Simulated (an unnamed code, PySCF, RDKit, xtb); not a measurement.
# Isomers of CH3Cl2F2NW, a sample narrowed down

Which of a sample of isomers of CH3Cl2F2NW is the most stable in the gas at 298.15 K, and what are its properties? The sample is small against all isomers, and the most stable one of this formula need not be in it. One structure proposed beforehand is put among the starts (marked given), to see whether the search confirms or beats it.

The funnel: GFN2-xTB relaxations, single points with a density functional, relaxations at PBE0-D4/def2-SVP, harmonic vibrations (at GFN2-xTB), and a last energy at a higher level. All values are calculated.

3 further runs of the same task are left out: 3 set aside as unsound or not needed.

### 1 Drawing up candidates

Isomers were drawn by moving bonds and hydrogen atoms under normal valences; this is a sample, not all of them. O–O, O–halogen and N–halogen bonds and N–N–N chains are not drawn. That gives 1 candidate.

```csv
label,SMILES,spin
c280,C[N]=[W]([F])([F])([Cl])[Cl],singlet
```

Candidates are built by distance geometry, with a force field where one applies, in up to four conformers (letters a to d). 6 more come from a given structure, shaken or with two atoms exchanged.

### 2 Search with GFN2-xTB

All 10 starts are relaxed the same way. One of them, c660 (given structure with two atoms exchanged), in full:

Input file start.xyz:

```xyz
10
c660
C      0.561300    -1.813200    -0.067800
Cl    -1.302700     2.944000     1.473300
Cl    -0.493700    -0.918300     0.479700
F     -2.129400     0.737500    -0.373600
F     -0.783900     2.805900    -0.832800
N      2.190100     1.181200    -0.293300
W     -0.291600     0.977200     0.123200
H      0.935700    -1.363100    -1.051200
H      1.319900    -1.836900     0.729000
H      0.077400    -2.765500    -0.183600
```

The run is started by

```bash
$ xtb start.xyz --gfn 2 --opt
```

The log of the run, shortened:

```text
* xtb version 6.7.1
[...]
          :  # basis functions                  49          :
[...]
          :  # electrons                        46          :
[...]
          :  Hamiltonian                  GFN2-xTB          :
[...]
          :  net charge                          0          :
          :  unpaired electrons                  0          :
[...]
   *** convergence criteria satisfied after 105 iterations ***
[...]
   *** GEOMETRY OPTIMIZATION CONVERGED AFTER 26 ITERATIONS ***
[...]
   *** convergence criteria satisfied after 4 iterations ***
[...]
         ::                     SUMMARY                     ::
         :::::::::::::::::::::::::::::::::::::::::::::::::::::
         :: total energy             -27.725283849201 Eh    ::
         :: gradient norm              0.000590779583 Eh/a0 ::
         :: HOMO-LUMO gap              0.463733199256 eV    ::
         ::.................................................::
         :: SCC energy               -27.827482352822 Eh    ::
         :: -> isotropic ES            0.035439319552 Eh    ::
         :: -> anisotropic ES         -0.010110782634 Eh    ::
         :: -> anisotropic XC          0.000423009657 Eh    ::
         :: -> dispersion             -0.009211935568 Eh    ::
         :: repulsion energy           0.102198503621 Eh    ::
         :: add. restraining           0.000000000000 Eh    ::
         :: total charge               0.000000000000 e     ::
         :::::::::::::::::::::::::::::::::::::::::::::::::::::
[...]
        23        1.9997           -0.3476645              -9.4604 (HOMO)
        24        0.0003           -0.3306226              -8.9967 (LUMO)
[...]
     #   Z          covCN         q      C6AA      α(0)
     1   6 C        3.662    -0.069    22.110     6.746
     2  17 Cl       0.878    -0.164   104.244    15.620
     3  17 Cl       1.682     0.130    95.416    14.944
     4   9 F        0.756    -0.356    12.985     4.256
     5   9 F        0.758    -0.308    12.417     4.162
     6   7 N        0.884    -0.513    33.903     8.438
     7  74 W        4.040     0.868   415.735    44.970
     8   1 H        0.924     0.153     1.374     1.833
     9   1 H        0.925     0.132     1.522     1.929
    10   1 H        0.925     0.128     1.552     1.948
[...]
     #   Z sym  total        # sym  WBO       # sym  WBO       # sym  WBO
 ---------------------------------------------------------------------------
     1   6 C    3.866 --    10 H    0.976     9 H    0.973     8 H    0.933
                             3 Cl   0.909
     2  17 Cl   1.456 --     7 W    1.242
     3  17 Cl   1.676 --     1 C    0.909     7 W    0.627
     4   9 F    1.106 --     7 W    0.934
     5   9 F    1.188 --     7 W    1.016
     6   7 N    3.237 --     7 W    2.994
     7  74 W    6.891 --     6 N    2.994     2 Cl   1.242     5 F    1.016
                             4 F    0.934     3 Cl   0.627
     8   1 H    0.977 --     1 C    0.933
     9   1 H    0.982 --     1 C    0.973
    10   1 H    0.983 --     1 C    0.976
 ---------------------------------------------------------------------------
[...]
molecular dipole:
                 x           y           z       tot (Debye)
 q only:       -0.117      -3.007       1.206
   full:       -1.394      -1.912       0.859       6.398
molecular quadrupole (traceless):
[...]
          | TOTAL ENERGY              -27.725283849201 Eh   |
          | GRADIENT NORM               0.000590779583 Eh/α |
          | HOMO-LUMO GAP               0.463733199256 eV   |
           -------------------------------------------------
[...]
```

### 3 The minima found

10 of the 10 relaxations converged; the search merged 5 into others by its test of bonds and energy. 5 distinct structures remain:

```
label    start                       SMILES after     spin  energy (kcal/mol)           note
c280b    drawn       C[N]=[W]([F])([F])([Cl])[Cl]  singlet                0.0               
 c647  altered       C[N]=[W]([F])([F])([Cl])[Cl]  singlet                3.4               
 c945  altered       C[N]=[W]([F])([F])([Cl])[Cl]  triplet               59.5               
 c660  altered  [CH3][Cl][W]([N])([F])([F])[Cl] ‡  singlet               85.2               
 c799  altered  [FH].[NH][WH]([F])([Cl])[C][Cl] ‡  triplet              135.8  loosely bound
```

‡ marks the bonded skeleton alone, with all bonds drawn single: no Lewis structure was assigned that passes a check against the bond lengths.

GFN2-xTB has no spin polarisation, so it can't rank spin states and is rough for open shells.

### 4 Screening with a density functional

A choice of the minima (the low ones first, few conformers of a pattern, up to a cap) and the lowest that fell apart get a single point at r2SCAN-D4/def2-SVP on the tight-binding geometry. Some singlets are also tried as triplets at the same geometry (label ending in t). The first, c647:

Input file input.yaml:

```yaml
crystal:
  periodic: [false, false, false]
  atoms:
    - {symbol: C, position_ang: [0.520228, -1.815002, -0.033081]}
    - {symbol: Cl, position_ang: [-0.529773, 1.887583, 2.139674]}
    - {symbol: Cl, position_ang: [-2.547730, 1.366109, -0.217676]}
    - {symbol: F, position_ang: [1.254273, 2.326102, 0.037478]}
    - {symbol: F, position_ang: [-0.304834, 1.915739, -1.788864]}
    - {symbol: "N", position_ang: [0.143388, -0.447836, -0.019328]}
    - {symbol: W, position_ang: [-0.316488, 1.260746, -0.005085]}
    - {symbol: H, position_ang: [1.094833, -2.041989, -0.937289]}
    - {symbol: H, position_ang: [1.138437, -2.047787, 0.841010]}
    - {symbol: H, position_ang: [-0.369234, -2.454865, -0.013939]}
basis:
  gaussian: {orbitals: def2-SVP}
hamiltonian: {xc: {name: r2SCAN}, dispersion: d4}
scf: {lower_state_search: "off"}
output: {orbitals: {seedname: orbitals}}
```

The run is started by

```bash
$ dft run input.yaml --threads 2 --pin off --max-ram 6090MiB --events-out events.jsonl --progress --plain --runs-dir runs
```

The log of the run, shortened:

```text
Warning: RAYON_NUM_THREADS=2 ignored (pool sized by the plan → 2); use --threads N
Functional definition: r2SCAN
  name "r2SCAN"
[...]
1497 factors; their error is unknown
[...]
mean field -34868.78710906 eV, -1281.4042913451 hartree, gradient 6.3e-6 eV, S^2 0.000000; 0 other end points of the search recorded, 0 dependent functions left out
reference -34868.78713261 eV, -1281.4042922107 hartree; 41, 41 occupied and 98, 98 virtual orbitals, 1497 factors
Total energy: -34868.86544088 eV, -1281.4071699866 hartree
Checks for a lower state left out: stability, starts, cluster_reference, orbital_swaps, neighbouring_geometries, increment
```

Wall time 2.1 s (2 threads of Intel Xeon 6975P-C (Granite Rapids), shared host); peak memory 0.21 GiB.

Relative energies in kcal/mol, each column from its lowest structure that stays in one piece:

| label | SMILES | spin | GFN2-xTB | r2SCAN-D4/def2-SVP |
| --- | --- | --- | --- | --- |
| c280b | C[N]=[W]([F])([F])([Cl])[Cl] | singlet | 0.0 | 0.0 |
| c647 | C[N]=[W]([F])([F])([Cl])[Cl] | singlet | 3.4 | 1.9 |
| c660 | [CH3][Cl][W]([N])([F])([F])[Cl] ‡ | singlet | 85.2 | 44.9 |
| c945 | C[N]=[W]([F])([F])([Cl])[Cl] | triplet | 59.5 | 58.4 |
| c660t | [CH3][Cl][W]([N])([F])([F])[Cl] ‡ | triplet | – | 108.5 |

‡ marks the bonded skeleton alone, with all bonds drawn single: no Lewis structure was assigned that passes a check against the bond lengths.

### 5 Third filter: density-functional geometries

3 candidates are relaxed at PBE0-D4/def2-SVP (chosen among the lowest in one piece). The first, c647:

Changes to input.yaml since step 4:

```diff
@@ -15,4 +15,4 @@
   gaussian: {orbitals: def2-SVP}
-hamiltonian: {xc: {name: r2SCAN}, dispersion: d4}
-scf: {lower_state_search: "off"}
-output: {orbitals: {seedname: orbitals}}
+hamiltonian: {xc: {name: PBE0}, dispersion: d4}
+scf: {lower_state_search: off}
+relax: {f_tol: 0.006}
```

The run is started by

```bash
$ dft run input.yaml --threads 2 --pin off --max-ram 6090MiB --events-out events.jsonl --progress --plain --runs-dir runs
```

The log of the run, shortened:

```text
Warning: RAYON_NUM_THREADS=2 ignored (pool sized by the plan → 2); use --threads N
[...]
Functional definition: PBE0
  name "PBE0"
[...]
1465 factors; integrals over basis functions are off by at most 2.6e-4 eV
[...]
mean field -34855.81883546 eV, -1280.9277160806 hartree, gradient 4.2e-6 eV, S^2 0.000000; 0 other end points of the search recorded, 0 dependent functions left out
[...]
reference -34855.81888819 eV, -1280.9277180184 hartree; 41, 41 occupied and 98, 98 virtual orbitals, 1465 factors
relax step   1: F+E_penalty+E_count = -34856.09384487 eV  Δ(F+E_penalty+E_count) = +0.000e0 eV  max|allowed force component| = 2.787e0 eV/Å  Δτ_max = 0.0000 Å  (20 SCF iters, accepted)
[...]
relax step   7: F+E_penalty+E_count = -34856.41725487 eV  Δ(F+E_penalty+E_count) = -9.474e-5 eV  max|allowed force component| = 1.949e-2 eV/Å  Δτ_max = 0.0147 Å  (24 SCF iters, accepted)
[...]
Atom 1 at    -0.378518     1.772543     2.216128 Å, force    -0.000008     0.000022     0.000059 eV/Å
Atom 2 at    -2.595003     1.190311    -0.107142 Å, force    -0.000017    -0.000091     0.000044 eV/Å
Atom 3 at     1.335923     2.227165    -0.062653 Å, force    -0.000011     0.000067    -0.000013 eV/Å
Atom 4 at    -0.368782     1.779627    -1.849396 Å, force    -0.000060     0.000073    -0.000006 eV/Å
Atom 5 at     0.144890    -0.348472    -0.043829 Å, force    -0.000082     0.000044    -0.000059 eV/Å
Atom 6 at    -0.291537     1.295234    -0.039136 Å, force     0.000112     0.000234    -0.000073 eV/Å
Atom 7 at     1.293510    -1.914742    -0.759773 Å, force     0.000000    -0.000283     0.000160 eV/Å
Atom 8 at     0.839963    -2.006763     0.973174 Å, force    -0.000051    -0.000212    -0.000014 eV/Å
Atom 9 at    -0.388216    -2.328571    -0.293096 Å, force     0.000075    -0.000122    -0.000015 eV/Å
Dipole moment:     0.184323    -0.816375     0.028514 e Å
Checks for a lower state left out: stability, starts, cluster_reference, orbital_swaps, neighbouring_geometries, increment
```

Wall time 68 s (2 threads of Intel Xeon 6975P-C (Granite Rapids), shared host); peak memory 0.39 GiB.

Energy change by step (eV): 0.0000, -0.3078, -0.3213, -0.3223, -0.3230, -0.3233, -0.3234, -0.3235, -0.3236, -0.3237, -0.3231, -0.3239, -0.3239, -0.3240, -0.3241, -0.3241, -0.3241, -0.3242, -0.3242, -0.3242, -0.3242, -0.3242, -0.3243, -0.3243, -0.3243.

After the run. Bond lengths: C1–N6 1.412 Å, Cl2–W7 2.307 Å, Cl3–W7 2.307 Å, F4–W7 1.876 Å, F5–W7 1.876 Å, N6–W7 1.701 Å, C1–H8 1.102 Å, C1–H9 1.102 Å, C1–H10 1.102 Å. Some angles: C1–N6–W7 179.0°, Cl2–W7–Cl3 90.0°, Cl2–W7–F4 86.7°, Cl2–W7–F5 152.7°, Cl2–W7–N6 102.3°, Cl3–W7–F4 152.7°, Cl3–W7–F5 86.7°, Cl3–W7–N6 102.3°, F4–W7–F5 84.0°, F4–W7–N6 104.9°.

### 6 Ranking at PBE0-D4/def2-SVP

| label | spin | r2SCAN-D4/def2-SVP (kcal/mol) | PBE0-D4/def2-SVP, relaxed (kcal/mol) | time |
| --- | --- | --- | --- | --- |
| c280b | singlet | 0.0 | 0.0 | 20 s |
| c647 | singlet | 1.9 | 0.7 | 68 s |
| c660 | singlet | 44.9 | 42.2 | 32 s |

c280b: Bond lengths: C1–N6 1.412 Å, Cl2–W7 2.313 Å, Cl3–W7 2.314 Å, F4–W7 1.871 Å, F5–W7 1.871 Å, N6–W7 1.701 Å, C1–H8 1.103 Å, C1–H9 1.102 Å, C1–H10 1.102 Å. Some angles: C1–N6–W7 179.5°, Cl2–W7–Cl3 151.5°, Cl2–W7–F4 86.9°, Cl2–W7–F5 86.9°, Cl2–W7–N6 104.0°, Cl3–W7–F4 86.8°, Cl3–W7–F5 86.8°, Cl3–W7–N6 104.5°, F4–W7–F5 154.3°, F4–W7–N6 102.9°.

c647: Bond lengths: C1–N6 1.412 Å, Cl2–W7 2.307 Å, Cl3–W7 2.307 Å, F4–W7 1.876 Å, F5–W7 1.876 Å, N6–W7 1.701 Å, C1–H8 1.102 Å, C1–H9 1.102 Å, C1–H10 1.102 Å. Some angles: C1–N6–W7 179.0°, Cl2–W7–Cl3 90.0°, Cl2–W7–F4 86.7°, Cl2–W7–F5 152.7°, Cl2–W7–N6 102.3°, Cl3–W7–F4 152.7°, Cl3–W7–F5 86.7°, Cl3–W7–N6 102.3°, F4–W7–F5 84.0°, F4–W7–N6 104.9°.

c660: Bond lengths: C1–Cl3 1.797 Å, Cl2–W7 2.304 Å, Cl3–W7 2.697 Å, F4–W7 1.889 Å, F5–W7 1.858 Å, N6–W7 1.655 Å, C1–H8 1.095 Å, C1–H9 1.096 Å, C1–H10 1.095 Å. Some angles: C1–Cl3–W7 101.8°, Cl2–W7–Cl3 78.5°, Cl2–W7–F4 138.7°, Cl2–W7–F5 99.8°, Cl2–W7–N6 105.9°, Cl3–W7–F4 75.3°, Cl3–W7–F5 166.4°, Cl3–W7–N6 89.5°, F4–W7–F5 98.4°, F4–W7–N6 105.3°.

### 7 Harmonic analysis of the finalists

The lowest few go on as finalists. In this search the thermal terms come from GFN2-xTB at its own nearest minimum. The first, c647:

Input file start.xyz:

```xyz
10
c647
C      0.490871    -1.717532    -0.031377
Cl    -0.378518     1.772543     2.216128
Cl    -2.595003     1.190311    -0.107142
F      1.335923     2.227165    -0.062653
F     -0.368782     1.779627    -1.849396
N      0.144890    -0.348472    -0.043829
W     -0.291537     1.295234    -0.039136
H      1.293510    -1.914742    -0.759773
H      0.839963    -2.006763     0.973174
H     -0.388216    -2.328571    -0.293096
```

The run is started by

```bash
$ xtb start.xyz --gfn 2 --ohess tight
```

The log of the run, shortened:

```text
* xtb version 6.7.1
[...]
          :  # basis functions                  49          :
[...]
          :  # electrons                        46          :
[...]
          :  Hamiltonian                  GFN2-xTB          :
[...]
          :  net charge                          0          :
          :  unpaired electrons                  0          :
[...]
   *** convergence criteria satisfied after 27 iterations ***
[...]
   *** GEOMETRY OPTIMIZATION CONVERGED AFTER 13 ITERATIONS ***
[...]
   *** convergence criteria satisfied after 4 iterations ***
[...]
         ::                     SUMMARY                     ::
         :::::::::::::::::::::::::::::::::::::::::::::::::::::
         :: total energy             -27.855695320290 Eh    ::
         :: gradient norm              0.000066194360 Eh/a0 ::
         :: HOMO-LUMO gap              2.091679148166 eV    ::
         ::.................................................::
         :: SCC energy               -27.960056233518 Eh    ::
         :: -> isotropic ES           -0.029543419499 Eh    ::
         :: -> anisotropic ES         -0.001715095603 Eh    ::
         :: -> anisotropic XC          0.002402034549 Eh    ::
         :: -> dispersion             -0.008920433137 Eh    ::
         :: repulsion energy           0.104360913228 Eh    ::
         :: add. restraining           0.000000000000 Eh    ::
         :: total charge               0.000000000000 e     ::
         :::::::::::::::::::::::::::::::::::::::::::::::::::::
[...]
        23        2.0000           -0.4140007             -11.2655 (HOMO)
        24                         -0.3371327              -9.1738 (LUMO)
[...]
molecular dipole:
                 x           y           z       tot (Debye)
 q only:       -0.187      -1.653       0.593
   full:       -0.039      -0.876       0.257       2.323
molecular quadrupole (traceless):
[...]
          | TOTAL ENERGY              -27.855695320313 Eh   |
          | TOTAL ENTHALPY            -27.798109448306 Eh   |
          | TOTAL FREE ENERGY         -27.849780168563 Eh   |
          | GRADIENT NORM               0.000066258471 Eh/α |
[...]
```

### 8 Thermal terms of the finalists

As xtb prints them, at 298.15 K, with its own treatment of low modes:

```csv
label,SMILES,spin,lowest mode (cm⁻¹),zero-point (kcal/mol),G − E (kcal/mol)
c280b,C[N]=[W]([F])([F])([Cl])[Cl],singlet,17i,28.6,4.3
c647,C[N]=[W]([F])([F])([Cl])[Cl],singlet,2i,28.6,3.7
c660,[CH3][Cl][W]([N])([F])([F])[Cl] ‡,singlet,60,28.2,3.8
```

‡ marks the bonded skeleton alone, with all bonds drawn single: no Lewis structure was assigned that passes a check against the bond lengths.

c280b, c647 keep an imaginary mode, a small one that points to a nearly free motion; the harmonic terms are rough for it.

### 9 Last filter: a higher level

Single points at CCSD(T)/def2-SVP + MP2/def2-TZVPP - MP2/def2-SVP on the refined geometries decide the order.

c280b, CCSD(T)/def2-SVP:

Input file input.yaml:

```yaml
crystal:
  periodic: [false, false, false]
  atoms:
    - symbol: C
      position_ang: [2.079449, -0.107770, 0.084430]
    - symbol: Cl
      position_ang: [-1.819855, 0.235898, -1.694372]
    - symbol: Cl
      position_ang: [1.770883, -0.796748, -4.173841]
    - symbol: F
      position_ang: [-0.233249, -2.046143, -2.501618]
    - symbol: F
      position_ang: [0.362167, 1.499489, -3.116009]
    - symbol: N
      position_ang: [1.279088, -0.176665, -1.076927]
    - symbol: W
      position_ang: [0.303946, -0.254594, -2.468826]
    - symbol: H
      position_ang: [1.437498, 0.071548, 0.962662]
    - symbol: H
      position_ang: [2.805060, 0.717020, 0.001707]
    - symbol: H
      position_ang: [2.621278, -1.055743, 0.231247]
basis:
  gaussian:
    orbitals: def2-SVP
correlation:
  method: ccsd_t
  frozen_orbitals: {H: 0, Cl: 5, C: 1, F: 1, "N": 1, W: 0}
```

The run is started by

```bash
$ dft run input.yaml --threads 2 --pin off --max-ram 6090MiB --events-out events.jsonl --progress --plain --runs-dir runs
```

The log of the run, shortened:

```text
Warning: RAYON_NUM_THREADS=2 ignored (pool sized by the plan → 2); use --threads N
Functional definition: HF
  name "HF"
[...]
1333 factors; integrals over basis functions are off by at most 1.5e-3 eV
[...]
mean field -34775.37241345 eV, -1277.9713646002 hartree, gradient 2.7e-6 eV, S^2 0.000000; 0 other end points of the search recorded, 0 dependent functions left out; unrestricted orbitals would lower it
14 core orbitals not correlated: weight in the atoms' cores, before any rotation towards them, 1.000 or more for the frozen orbitals, at most 0.000 for the correlated occupied ones
reference -34775.37241345 eV, -1277.9713646002 hartree; 27, 27 occupied and 98, 98 virtual orbitals, 1333 factors
second order -36.38992634 eV of doubles, -0.00000000 eV of singles
cycle   1  -34.20935017 eV  change     2.2e0 eV  update   2.6e-1
[...]
cycle  12  -35.98035444 eV  change    9.6e-6 eV  update   1.2e-5
perturbative correction -1.38846543 eV, -0.0510251633 hartree
Total energy: -34812.74123331 eV, -1279.3446434007 hartree
```

Run time: 22 s. Hardware: 2 threads of Intel Xeon 6975P-C (Granite Rapids), shared host; peak memory 1.3 GiB.

### 10 c280b at MP2/def2-TZVPP

Changes to input.yaml since step 9:

```diff
@@ -24,6 +24,3 @@
 basis:
-  gaussian:
-    orbitals: def2-SVP
-correlation:
-  method: ccsd_t
-  frozen_orbitals: {H: 0, Cl: 5, C: 1, F: 1, "N": 1, W: 0}
+  gaussian: {orbitals: def2-TZVPP}
+correlation: {method: mp2, frozen_orbitals: {H: 0, Cl: 5, C: 1, F: 1, "N": 1, W: 0}}
```

The run is started by

```bash
$ dft run input.yaml --threads 2 --pin off --max-ram 6090MiB --events-out events.jsonl --progress --plain --runs-dir runs
```

The log of the run:

```text
Warning: RAYON_NUM_THREADS=2 ignored (pool sized by the plan → 2); use --threads N
[... 2 set-up lines as earlier in the session ...]
  exchange = exact_x
  correlation = 0
1914 factors; integrals over basis functions are off by at most 1.1e-3 eV
mean field evaluation 1: about -34783.7826 eV, gradient 7.4e1 eV
mean field evaluation 2: about -34784.1433 eV, gradient 7.4e1 eV
mean field evaluation 4: about -34794.4845 eV, gradient 1.1e1 eV
mean field evaluation 8: about -34794.7661 eV, gradient 1.1e0 eV
mean field evaluation 16: about -34794.7735 eV, gradient 2.1e-6 eV
mean field -34794.77350684 eV, -1278.6843416317 hartree, gradient 2.3e-6 eV, S^2 0.000000; 0 other end points of the search recorded, 0 dependent functions left out; unrestricted orbitals would lower it
14 core orbitals not correlated: weight in the atoms' cores, before any rotation towards them, 1.000 or more for the frozen orbitals, at most 0.000 for the correlated occupied ones
reference -34794.77350684 eV, -1278.6843416317 hartree; 27, 27 occupied and 265, 265 virtual orbitals, 1914 factors
second order -48.39146986 eV of doubles, -0.00000000 eV of singles
Total energy: -34843.16497670 eV, -1280.4626953481 hartree
```

Run time: 11 s. Hardware: 2 threads of Intel Xeon 6975P-C (Granite Rapids), shared host; peak memory 0.98 GiB.

(Continued in part 2 of 2.)
